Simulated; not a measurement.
# CaZr2N2: from a guess to a relaxed structure

The task: take a trial cell of CaZr2N2 to zero force and stress, then test the end with a random kick.

Computed with an electronic-structure code (DFT PBE, scalar-relativistic, plane waves, PAW, unless a step's input says otherwise).

## 1. The system as given

It takes space group P-6m2 (No. 187, hexagonal). The conventional cell has a = 3.449 Å, b = 3.449 Å, c = 8.719 Å, α = 90.00°, β = 90.00°, γ = 120.00°. Around Ca (site symmetry -6m2) lie 2 N at 2.93 Å. Zr (site symmetry 3m) is surrounded by 3 N at 2.00 Å. N (site symmetry 3m) has 3 Zr at 2.00 Å and 1 Ca at 2.93 Å in its first shell of neighbours.

As a file:

```cif
data_structure
_symmetry_space_group_name_H-M 'P 1'
_symmetry_Int_Tables_number 1
_cell_length_a 3.4486
_cell_length_b 3.4486
_cell_length_c 8.7189
_cell_angle_alpha 90.000
_cell_angle_beta 90.000
_cell_angle_gamma 120.000
_cell_volume 89.80
loop_
_atom_site_label
_atom_site_type_symbol
_atom_site_fract_x
_atom_site_fract_y
_atom_site_fract_z
_atom_site_occupancy
Ca1 Ca 0.66667 0.33333 0.50000 1
Zr1 Zr 0.00000 0.00000 0.85641 1
Zr2 Zr 0.00000 0.00000 0.14359 1
N1 N 0.66667 0.33333 0.83627 1
N2 N 0.66667 0.33333 0.16373 1
```

The cell is invented: random cell by space group and Wyckoff sites (P-6m2, No. 187). The dimensions are guesses.

## 2. A first look at the guess

The input, input.yaml:

```yaml
crystal:
  lattice:
    - [3.4485948, 0.0, 0.0]
    - [-1.7242974, 2.98657071, 0.0]
    - [0.0, 0.0, 8.71892958]
  atoms:
    - { symbol: Ca, position: [0.66666667, 0.33333333, 0.5] }
    - { symbol: Zr, position: [0.0, 0.0, 0.85640668] }
    - { symbol: Zr, position: [0.0, 0.0, 0.14359332] }
    - { symbol: "N", position: [0.66666667, 0.33333333, 0.83627266] }
    - { symbol: "N", position: [0.66666667, 0.33333333, 0.16372734] }
basis:
  ecutwfc: 420
kpoints:
  mp_grid: { grid: [6, 6, 2] }
hamiltonian:
  xc: pbe
scf:
  occupations: { method: gaussian, width: 0.1 }
  lower_state_search: "off"
output:
  forces: true
  stress: true
  eigenvalues: true
```

The run is started by

```sh
$ dft run input.yaml --threads 1 --pin off --max-ram 2560MiB --backend cpu --events-out ev --progress --plain --runs-dir out
```

The program printed, cut to the lines that bear on the results:

```text
[...]
SCF converged after 9 iterations
Free energy (F): -10954.741683 eV
[...]
E sigma→0 (E₀):  -10954.730582 eV
Entropy (-TS):   -0.022202 eV (-4.440 meV/atom)
Fermi energy:    11.234587 eV
[...]
--- Forces (eV/Å), atoms counted from 1 ---
  atom   1  Ca     0.00000000    -0.00000000     0.00000000
  atom   2  Zr     0.00000000    -0.00000000    -4.18599733
  atom   3  Zr     0.00000000    -0.00000000     4.18599733
  atom   4  N     -0.00000000     0.00000000    -1.74216241
  atom   5  N     -0.00000000     0.00000000     1.74216241
[...]
--- Stress (GPa, compression-positive) ---
       22.472865       0.000000       0.000000
        0.000000      22.472865       0.000000
        0.000000       0.000000      20.166875
  P = ⅓ Tr σ = 21.7042 GPa (217.042 kbar)
--- Band table (eV; the first three rows and the last of 14) ---
  k-point 0: bands = ["-37.3174", "-36.9820", "-30.2053", "-16.3705", "-15.3052", "-15.3052", "-15.0613", "-15.0613", "-14.5328", "-11.1767", "-11.0753", "-11.0753", "-3.6242", "-3.1147", "5.9999", "5.9999", "6.4047", "6.4047", "6.5089", "8.4092", "8.4499", "10.9656", "12.3938", [...]
[...]
```

It took 7.6 s on 1 thread of Intel Xeon at 2.50GHz (Skylake/Cascade Lake), shared host; peak memory 0.34 GiB.

From the probe: pressure 21.7 GPa, largest force 4.19 eV/Å, gap on this mesh none (metal). A guess like this is first relaxed loosely on the coarse mesh.

## 3. Rough relaxation on the coarse mesh

Changes to input.yaml since step 2:

```diff
@@ -24 +24,6 @@
   eigenvalues: true
+relax:
+  adjacent_minimum: "off"
+  f_tol: 0.04
+  max_steps: 70
+  cell: { stress_tol: 0.4 }
```

The run is started by

```sh
$ dft run input.yaml --threads 1 --pin off --max-ram 2560MiB --backend cpu --events-out ev --progress --plain --runs-dir out
```

The program printed:

```text
Warning: RAYON_NUM_THREADS=1 ignored (pool sized by the plan → 1); use --threads N
Engine: dft, x86_64-unknown-linux-gnu
Pseudopotentials: kind: paw
Pseudopotential: Ca, paw, valence charge 10, recommended cutoff 420 eV (normal), Ca.paw
Pseudopotential: Zr, paw, valence charge 12, recommended cutoff 420 eV (normal), Zr.paw
Pseudopotential: N, paw, valence charge 5, recommended cutoff 420 eV (normal), N.paw
Functional definition: PBE
  parameter kappa = 0.804
  parameter beta = 0.06672455060314922
  exchange = pbe_x(kappa = kappa, mu = beta*pi^2/3)
  correlation = pbe_c(beta = beta)
Crystal: 5 atoms, lattice volume = 89.800 Å³
Basis set: ecut = 420 eV, 1757 PW (Γ), exchange–correlation on 48×48×120 points (8 copies of the dense FFT grid, shifted against one another)
Bands: 27, of which v1, the nominal top of the filled ones, is band 22 counted from 1 (21 counted from 0)
Symmetry: 12 space group operations
Space group: P-6m2 (ITA 187), of the structure as read, at distance tolerance 4.5e-5 Å
k-points: 14 of 72 (time reversal used)
Non-local potential: Ca, projectors of the file, l = 0: 3, l = 1: 2, l = 2: 2
Non-local potential: Zr, projectors of the file, l = 0: 3, l = 1: 2, l = 2: 2, l = 3: 2
Non-local potential: N, projectors of the file, l = 0: 2, l = 1: 2, l = 2: 1
PAW form: soft (Blöchl's): semilocal exchange-correlation on the pseudo side does not see the compensation charge
PAW one-centre angular grid: Ca, 110 points (default); XC on 64 Gauss nodes
PAW one-centre angular grid: Zr, 590 points (default); XC on 64 Gauss nodes
PAW one-centre angular grid: N, 110 points (default); XC on 64 Gauss nodes
Initial density: superposition of atomic densities (neutral atoms: chi_scale 0, normalization atom), corrected by the library's trained network
Initial wavefunctions: pseudopotential atomic-orbital guess
Functional: x = pbe(κ = 0.804, μ = 0.2195149727645171), c = pbe(β = 0.06672455060314922)
SCF iter   1: F=—  HF=-10954.769158 eV  |F-HF|=—  |Δ(HF+E_count)|=         —  Δρ=8.71e-3  dr2=3.46e-1  ethr=1.77e-3  ⟨swp⟩=8.0  Hψ=1997  notcnv=0
preconditioner: auto → Kerker (q_TF=auto, 2.422 Å⁻¹)  [metal: Δε(μ)=0.017 eV  Ē_g=6.817 eV  σ=0.100 eV  W_gap=0.09  n_scr=24 (ndim 8)  ℏωp=17.5 eV  f_vac=0.000  D(μ)=2.93/eV (n_scr^D=24)]
SCF iter   2: F=—  HF=-10954.745236 eV  |F-HF|=—  |Δ(HF+E_count)|=   2.39e-2  Δρ=4.31e-3  dr2=5.74e-2  ethr=7.85e-4  ⟨swp⟩=1.1  Hψ=491  notcnv=0
SCF iter   3: F=—  HF=-10954.742050 eV  |F-HF|=—  |Δ(HF+E_count)|=   3.19e-3  Δρ=1.49e-3  dr2=5.00e-3  ethr=1.30e-4  ⟨swp⟩=1.5  Hψ=379  notcnv=0  defer=1
SCF iter   4: F=—  HF=-10954.741923 eV  |F-HF|=—  |Δ(HF+E_count)|=   1.27e-4  Δρ=8.54e-4  dr2=2.53e-3  ethr=1.14e-5  ⟨swp⟩=1.8  Hψ=404  notcnv=0  defer=1
SCF iter   5: F=—  HF=-10954.741740 eV  |F-HF|=—  |Δ(HF+E_count)|=   1.83e-4  Δρ=4.09e-4  dr2=2.48e-4  ethr=5.75e-6  ⟨swp⟩=2.0  Hψ=459  notcnv=0  defer=1
SCF iter   6: F=—  HF=-10954.741707 eV  |F-HF|=—  |Δ(HF+E_count)|=   3.34e-5  Δρ=1.35e-4  dr2=6.63e-5  ethr=5.64e-7  ⟨swp⟩=2.0  Hψ=501  notcnv=0  defer=1
SCF iter   7: F=—  HF=-10954.741683 eV  |F-HF|=—  |Δ(HF+E_count)|=   2.34e-5  Δρ=4.36e-5  dr2=6.14e-6  ethr=1.51e-7  ⟨swp⟩=1.1  Hψ=375  notcnv=0
SCF iter   8: F=—  HF=-10954.741683 eV  |F-HF|=—  |Δ(HF+E_count)|=   3.25e-7  Δρ=1.56e-5  dr2=3.36e-7  ethr=1.40e-8  ⟨swp⟩=1.6  Hψ=379  notcnv=0
SCF iter   9: F=-10954.741683 eV  HF=-10954.741683 eV  |F-HF|=1.51e-8  |Δ(HF+E_count)|=   1.56e-8  Δρ=2.73e-6  dr2=2.32e-8  ethr=2.27e-10  ⟨swp⟩=6.4  Hψ=1317  notcnv=0
SCF 1 converged in 9 iterations: F = -10954.741683 eV  dr2 = 2.32e-8
relax step   1: F+E_penalty+E_count = -10954.74168283 eV  Δ(F+E_penalty+E_count) = +0.000e0 eV  max|allowed force component| = 4.186e0 eV/Å  Δτ_max = 0.0000 Å  P = +21.704 GPa  Ω = 89.800 Å³  (9 SCF iters, dr2 threshold 1.00e-7 eV, accepted)
Crystal: 5 atoms, lattice volume = 97.523 Å³
Basis set: ecut = 420 eV, 1871 PW (Γ), exchange–correlation on 48×48×120 points (8 copies of the dense FFT grid, shifted against one another)
Initial density: handed on by an earlier stage of this run
Initial wavefunctions: those handed on with the density
iter 1 solved again at ethr=2.36e-3 eV; its pass at ethr=3.10e-3 eV (dr2=1.04e0 eV) is discarded
SCF iter   1: F=—  HF=-10956.723999 eV  |F-HF|=—  |Δ(HF+E_count)|=         —  Δρ=2.24e-2  dr2=1.05e0  ethr=2.36e-3  ⟨swp⟩=1.0  Hψ=2129  notcnv=0
preconditioner: auto → Kerker (q_TF=auto, 2.389 Å⁻¹)  [metal: Δε(μ)=0.006 eV  Ē_g=6.783 eV  σ=0.100 eV  W_gap=0.03  n_scr=24 (ndim 8)  ℏωp=16.8 eV  f_vac=0.000  D(μ)=2.63/eV (n_scr^D=24)]
SCF iter   2: F=—  HF=-10956.645206 eV  |F-HF|=—  |Δ(HF+E_count)|=   7.88e-2  Δρ=1.19e-2  dr2=2.46e-1  ethr=2.36e-3  ⟨swp⟩=1.9  Hψ=400  notcnv=0
SCF iter   3: F=—  HF=-10956.622837 eV  |F-HF|=—  |Δ(HF+E_count)|=   2.24e-2  Δρ=2.85e-3  dr2=8.93e-3  ethr=5.59e-4  ⟨swp⟩=2.2  Hψ=576  notcnv=0
SCF iter   4: F=—  HF=-10956.622186 eV  |F-HF|=—  |Δ(HF+E_count)|=   6.51e-4  Δρ=1.36e-3  dr2=2.09e-3  ethr=2.03e-5  ⟨swp⟩=2.0  Hψ=544  notcnv=0
SCF iter   5: F=—  HF=-10956.621985 eV  |F-HF|=—  |Δ(HF+E_count)|=   2.01e-4  Δρ=3.46e-4  dr2=1.94e-4  ethr=4.75e-6  ⟨swp⟩=2.0  Hψ=518  notcnv=0
SCF iter   6: F=—  HF=-10956.621958 eV  |F-HF|=—  |Δ(HF+E_count)|=   2.70e-5  Δρ=8.29e-5  dr2=1.87e-5  ethr=4.42e-7  ⟨swp⟩=2.4  Hψ=509  notcnv=0
SCF iter   7: F=—  HF=-10956.621958 eV  |F-HF|=—  |Δ(HF+E_count)|=   2.13e-7  Δρ=2.21e-5  dr2=1.31e-6  ethr=4.24e-8  ⟨swp⟩=2.6  Hψ=588  notcnv=0
SCF iter   8: F=-10956.621958 eV  HF=-10956.621958 eV  |F-HF|=5.67e-8  |Δ(HF+E_count)|=   2.56e-8  Δρ=4.95e-6  dr2=8.64e-8  ethr=1.14e-9  ⟨swp⟩=5.9  Hψ=1332  notcnv=0
SCF 2 converged in 8 iterations: F = -10956.621958 eV  dr2 = 8.64e-8
relax step   2: F+E_penalty+E_count = -10956.62195801 eV  Δ(F+E_penalty+E_count) = -1.880e0 eV  max|allowed force component| = 1.105e0 eV/Å  Δτ_max = 0.1948 Å  P = +5.967 GPa  Ω = 97.523 Å³  energy of the carried Pulay correction = -1.110e-2 eV  (8 SCF iters, dr2 threshold 5.00e-7 eV, accepted)
Crystal: 5 atoms, lattice volume = 100.722 Å³
Basis set: ecut = 420 eV, 1933 PW (Γ), exchange–correlation on 48×48×120 points (8 copies of the dense FFT grid, shifted against one another)
iter 1 solved again at ethr=1.12e-3 eV; its pass at ethr=3.10e-3 eV (dr2=4.92e-1 eV) is discarded
SCF iter   1: F=—  HF=-10957.037113 eV  |F-HF|=—  |Δ(HF+E_count)|=         —  Δρ=1.18e-2  dr2=4.83e-1  ethr=1.12e-3  ⟨swp⟩=1.0  Hψ=2159  notcnv=0
preconditioner: auto → Kerker (q_TF=auto, 2.377 Å⁻¹)  [metal: Δε(μ)=0.093 eV  Ē_g=6.777 eV  σ=0.100 eV  W_gap=0.48  n_scr=24 (ndim 8)  ℏωp=16.5 eV  f_vac=0.000  D(μ)=2.58/eV (n_scr^D=24)]
SCF iter   2: F=—  HF=-10957.009972 eV  |F-HF|=—  |Δ(HF+E_count)|=   2.71e-2  Δρ=6.78e-3  dr2=1.89e-1  ethr=1.10e-3  ⟨swp⟩=1.2  Hψ=382  notcnv=0
preconditioner: auto → Resta (q_TF=auto, 2.377 Å⁻¹)  ε∞=6.9  [insulator: Δε(μ)=0.119 eV  Ē_g=6.784 eV  σ=0.100 eV  W_gap=0.52  n_scr=24 (ndim 8)  ℏωp=16.5 eV  f_vac=0.000  D(μ)=1.91/eV (n_scr^D=4)  ε∞_Penn≈6.9]
SCF iter   3: F=—  HF=-10956.994248 eV  |F-HF|=—  |Δ(HF+E_count)|=   1.57e-2  Δρ=3.72e-3  dr2=1.91e-2  ethr=4.30e-4  ⟨swp⟩=2.0  Hψ=467  notcnv=0
SCF iter   4: F=—  HF=-10956.991382 eV  |F-HF|=—  |Δ(HF+E_count)|=   2.87e-3  Δρ=1.32e-3  dr2=3.29e-3  ethr=4.33e-5  ⟨swp⟩=2.0  Hψ=537  notcnv=0
SCF iter   5: F=—  HF=-10956.990937 eV  |F-HF|=—  |Δ(HF+E_count)|=   4.45e-4  Δρ=3.64e-4  dr2=2.48e-4  ethr=7.49e-6  ⟨swp⟩=2.0  Hψ=485  notcnv=0
SCF iter   6: F=—  HF=-10956.990917 eV  |F-HF|=—  |Δ(HF+E_count)|=   2.03e-5  Δρ=8.19e-5  dr2=1.10e-5  ethr=5.63e-7  ⟨swp⟩=2.3  Hψ=490  notcnv=0
SCF iter   7: F=-10956.990918 eV  HF=-10956.990918 eV  |F-HF|=5.77e-8  |Δ(HF+E_count)|=   9.17e-7  Δρ=1.81e-5  dr2=4.72e-7  ethr=1.14e-9  ⟨swp⟩=4.9  Hψ=1655  notcnv=0
SCF 3 converged in 7 iterations: F = -10956.990918 eV  dr2 = 4.72e-7
relax step   3: F+E_penalty+E_count = -10956.99091792 eV  Δ(F+E_penalty+E_count) = -3.690e-1 eV  max|allowed force component| = 8.561e-1 eV/Å  Δτ_max = 0.1473 Å  P = +0.576 GPa  Ω = 100.722 Å³  energy of the carried Pulay correction = -1.543e-2 eV  (7 SCF iters, dr2 threshold 5.00e-7 eV, accepted)
[... 16 lines left out ...]
relax step   4: F+E_penalty+E_count = -10957.23584693 eV  Δ(F+E_penalty+E_count) = -2.449e-1 eV  max|allowed force component| = 4.065e-1 eV/Å  Δτ_max = 0.1952 Å  P = -2.702 GPa  Ω = 101.684 Å³  energy of the carried Pulay correction = -1.671e-2 eV  (10 SCF iters, dr2 threshold 5.00e-7 eV, accepted)
[... 12 lines left out ...]
relax step   5: F+E_penalty+E_count = -10957.27955851 eV  Δ(F+E_penalty+E_count) = -4.371e-2 eV  max|allowed force component| = 6.199e-1 eV/Å  Δτ_max = 0.1950 Å  P = -3.278 GPa  Ω = 99.904 Å³  energy of the carried Pulay correction = -1.434e-2 eV  (7 SCF iters, dr2 threshold 5.00e-7 eV, accepted)
[... 12 lines left out ...]
relax step   6: F+E_penalty+E_count = -10957.34175660 eV  Δ(F+E_penalty+E_count) = -6.220e-2 eV  max|allowed force component| = 1.181e-1 eV/Å  Δτ_max = 0.0897 Å  P = +0.944 GPa  Ω = 96.564 Å³  energy of the carried Pulay correction = -9.771e-3 eV  (7 SCF iters, dr2 threshold 5.00e-7 eV, accepted)
[... 10 lines left out ...]
relax step   7: F+E_penalty+E_count = -10957.34724318 eV  Δ(F+E_penalty+E_count) = -5.487e-3 eV  max|allowed force component| = 6.081e-3 eV/Å  Δτ_max = 0.0204 Å  P = +0.110 GPa  Ω = 97.294 Å³  energy of the carried Pulay correction = -1.078e-2 eV  (6 SCF iters, dr2 threshold 5.00e-7 eV, accepted)
Basis set: ecut = 420 eV, 1861 PW (Γ), exchange–correlation on 48×48×128 points (8 copies of the dense FFT grid, shifted against one another)
Initial wavefunctions: pseudopotential atomic-orbital guess (no wavefunctions were taken with the density)
iter 1 solved again at ethr=3.75e-6 eV; its pass at ethr=3.10e-3 eV (dr2=1.65e-3 eV) is discarded
SCF iter   1: F=—  HF=-10957.362084 eV  |F-HF|=—  |Δ(HF+E_count)|=         —  Δρ=3.75e-4  dr2=2.57e-5  ethr=3.75e-6  ⟨swp⟩=2.1  Hψ=2752  notcnv=0
preconditioner: auto → Resta (q_TF=auto, 2.390 Å⁻¹)  ε∞=7.1  [insulator: Δε(μ)=0.164 eV  Ē_g=6.834 eV  σ=0.100 eV  W_gap=0.75  n_scr=24 (ndim 8)  ℏωp=16.8 eV  f_vac=0.000  D(μ)=1.71/eV (n_scr^D=4)  ε∞_Penn≈7.1]
SCF iter   2: F=—  HF=-10957.362067 eV  |F-HF|=—  |Δ(HF+E_count)|=   1.76e-5  Δρ=1.87e-4  dr2=7.50e-6  ethr=5.83e-8  ⟨swp⟩=2.0  Hψ=528  notcnv=0
SCF iter   3: F=—  HF=-10957.362080 eV  |F-HF|=—  |Δ(HF+E_count)|=   1.32e-5  Δρ=8.88e-5  dr2=9.96e-7  ethr=1.71e-8  ⟨swp⟩=2.0  Hψ=480  notcnv=0
SCF iter   4: F=—  HF=-10957.362085 eV  |F-HF|=—  |Δ(HF+E_count)|=   4.93e-6  Δρ=6.22e-6  dr2=1.58e-7  ethr=2.26e-9  ⟨swp⟩=2.0  Hψ=517  notcnv=0
SCF iter   5: F=-10957.362085 eV  HF=-10957.362085 eV  |F-HF|=3.10e-9  |Δ(HF+E_count)|=   3.93e-9  Δρ=2.67e-6  dr2=2.98e-9  ethr=7.27e-12  ⟨swp⟩=3.1  Hψ=1473  notcnv=0
SCF 8 converged in 5 iterations: F = -10957.362085 eV  dr2 = 2.98e-9
relax step   8: F+E_penalty+E_count = -10957.36208482 eV  Δ(F+E_penalty+E_count) = -1.484e-2 eV  max|allowed force component| = 4.520e-3 eV/Å  Δτ_max = 0.0000 Å  P = +0.295 GPa  Ω = 97.294 Å³  stress off target by 3.98e-1 GPa  SCF on the basis re-selected at this cell (its energy is not comparable with the rows above)  (5 SCF iters)
basis re-selected at this cell: Δ(F+E_penalty+E_count) = -1.484e-2 eV, ΔP = +0.184 GPa vs the last step (what re-selecting the basis moved, of the pressure what is left beyond the Pulay correction that the steps carried, after the strain that the cell walked since its last selection, with what the two solves' SCF thresholds leave and, on support functions, any second-order correction that the steps lacked; it is no measure of the basis error at this ecutwfc). The dense FFT grid was sized anew with the basis: this SCF ran on 24×24×64 points, the steps before it on 24×24×60, so part of this shift can come from that change (see relax.cell in the input reference). This SCF's stress stands 3.98e-1 GPa from its target on what of the cell is left free (relax.cell.stress_tol is 4.00e-1 GPa) and its largest allowed force component is 4.52e-3 eV/Å (relax.f_tol is 4.00e-2 eV/Å): within both
SCF converged after 5 iterations
Free energy (F): -10957.362085 eV
Harris-Foulkes:  -10957.362085 eV  (|F-HF|=3.10e-9)
Internal energy: -10957.353511 eV  (E = F + TS)
E sigma→0 (E₀):  -10957.357798 eV
Entropy (-TS):   -0.008574 eV (-1.715 meV/atom)
Fermi energy:    10.126771 eV
--- Per-component energies (eV) ---
  E_band       = -393.881356
  E_kinetic    = 1205.440042
  E_local      = -2809.863635  (includes V_loc(G=0)·N_el)
  E_nonlocal   = 312.920678
  E_hartree    = 932.905074
  E_xc         = -581.300781
  E_vxc        = -706.414070  (∫ρ·V_xc dr)
  E_paw        = -7019.593422  (= ΣΔE_a)
  E_vpaw       = -261.775859  (= ΣTr[D̂ρ^β])
  E_aug_tail   = 0.000233  (compensation charges beyond the density's cutoff)
  E_ewald      = -2997.861701
  E_smearing   = -0.008574  (= −TS)
  E_closure    = -0.000000  (closes the sum)
  Σ components = -10957.362085   (vs F -10957.362085, Δ=0.00e0)
--- Forces (eV/Å), atoms counted from 1 ---
  atom   1  Ca    -0.00000000     0.00000000     0.00000000
  atom   2  Zr     0.00000000     0.00000000     0.00278402
  atom   3  Zr     0.00000000     0.00000000    -0.00278402
  atom   4  N      0.00000000    -0.00000000    -0.00452000
  atom   5  N     -0.00000000    -0.00000000     0.00452000
  max |Σ_I F_I| component: 3.33e-16 eV/Å
--- Stress (GPa, compression-positive) ---
        0.243037      -0.000000       0.000000
       -0.000000       0.243037       0.000000
        0.000000       0.000000       0.397956
  P = ⅓ Tr σ = 0.2947 GPa (2.947 kbar)
--- Band table (eV; the first three rows and the last of 14) ---
  k-point 0: bands = ["-38.9184", "-38.8867", "-30.7266", "-17.1147", "-16.8672", "-16.8672", "-16.8378", "-16.8378", "-16.8034", "-11.7143", "-11.7143", "-11.6935", "-4.2312", "-4.0071", "5.3181", "5.6806", "5.6806", "5.7092", "5.7092", "6.4763", "7.6297", "9.2390", "11.8412", "11.8412", "12.4681", "12.7933", "12.7933"]
  k-point 1: bands = ["-38.9184", "-38.8867", "-30.7266", "-17.1177", "-16.8671", "-16.8671", "-16.8379", "-16.8379", "-16.7999", "-11.7143", "-11.7143", "-11.6945", "-4.1788", "-4.0612", "5.5168", "5.6455", "5.6455", "5.7450", "5.7450", "6.1467", "8.2347", "8.4527", "11.9285", "11.9285", "12.5440", "12.5440", "13.0141"]
  k-point 2: bands = ["-38.9089", "-38.8773", "-30.7169", "-17.1044", "-16.9911", "-16.9739", "-16.8935", "-16.8637", "-16.7799", "-11.7972", "-11.7331", "-11.6795", "-4.0263", "-3.8147", "5.3223", "5.5539", "5.6242", "5.9979", "6.0127", "6.6257", "8.1261", "9.5459", "11.5246", "11.7379", "11.9592", "12.6729", "12.7839"]
  k-point 13: bands = ["-38.8755", "-38.8444", "-30.6829", "-17.2963", "-17.2590", "-17.1289", "-17.0934", "-17.0342", "-16.7293", "-11.9398", "-11.9391", "-11.6318", "-3.3995", "-3.2430", "6.3052", "6.4727", "6.5924", "6.6307", "6.6385", "6.7795", "9.3017", "9.8497", "10.4743", "10.5561", "11.8313", "11.8350", "11.8638"]
--- Relaxed structure (7 steps of the walk, 7 accepted, 1 SCFs on fresh bases) ---
  F+E_penalty+E_count = -10957.36208482 eV   max|allowed force component| = 4.520e-3 eV/Å   (the final SCF, on the basis selected at the relaxed cell)
  cell:  # Å, volume = 97.2939 Å³
    - [3.5178411195304626, -1.5820443903599e-33, 0.0]
    - [-1.7589205597652313, 3.046539775990871, 0.0]
    - [0.0, 0.0, 9.078262320822752]
  atoms:
    - { symbol: Ca, position: [0.6666666666666666, 0.33333333333333326, 0.4999999999999999] }
    - { symbol: Zr, position: [-7.401487216851999e-18, -1.4802973192933073e-17, 0.8283389239797422] }
    - { symbol: Zr, position: [-7.401487216851999e-18, -1.4802973192933073e-17, 0.1716610760202578] }
    - { symbol: N, position: [0.6666666666666666, 0.33333333333333326, 0.7636206052268673] }
    - { symbol: N, position: [0.6666666666666666, 0.33333333333333326, 0.23637939477313247] }
```

Wall time 62 s (1 thread of Intel Xeon at 2.50GHz (Skylake/Cascade Lake), shared host); peak memory 0.37 GiB.

Relaxation path:

| step | energy from step 1 (eV/cell) | largest force component (eV/Å) | pressure (GPa) | volume (Å³) |
| --- | --- | --- | --- | --- |
| 1 | 0.0000 | 4.1860 | 21.70 | 89.80 |
| 2 | -1.8803 | 1.1052 | 5.97 | 97.52 |
| 3 | -2.2492 | 0.8561 | 0.58 | 100.72 |
| 4 | -2.4942 | 0.4065 | -2.70 | 101.68 |
| 5 | -2.5379 | 0.6199 | -3.28 | 99.90 |
| 6 | -2.6001 | 0.1181 | 0.94 | 96.56 |
| 7 | -2.6056 | 0.0061 | 0.11 | 97.29 |
| 8 | -2.6204 | 0.0045 | 0.29 | 97.29 |

Step 1 is the start. Step 8 repeats the geometry before it on a plane-wave basis chosen anew for that cell, so its energy need not be comparable with the rows above.

|  | before | after | change |
| --- | --- | --- | --- |
| a (Å) | 3.449 | 3.518 | +2.0 % |
| b (Å) | 3.449 | 3.518 | +2.0 % |
| c (Å) | 8.719 | 9.078 | +4.1 % |
| volume (Å³/atom) | 17.96 | 19.46 | +8.3 % |
| shortest distance (Å) | 1.999 | 2.114 | +5.8 % |
| space group (0.01 Å) | P-6m2 | P-6m2 | same |

The run keeps the 12 symmetry operations of the start, so it could not have lowered the symmetry.

[end of part 1 of 4]
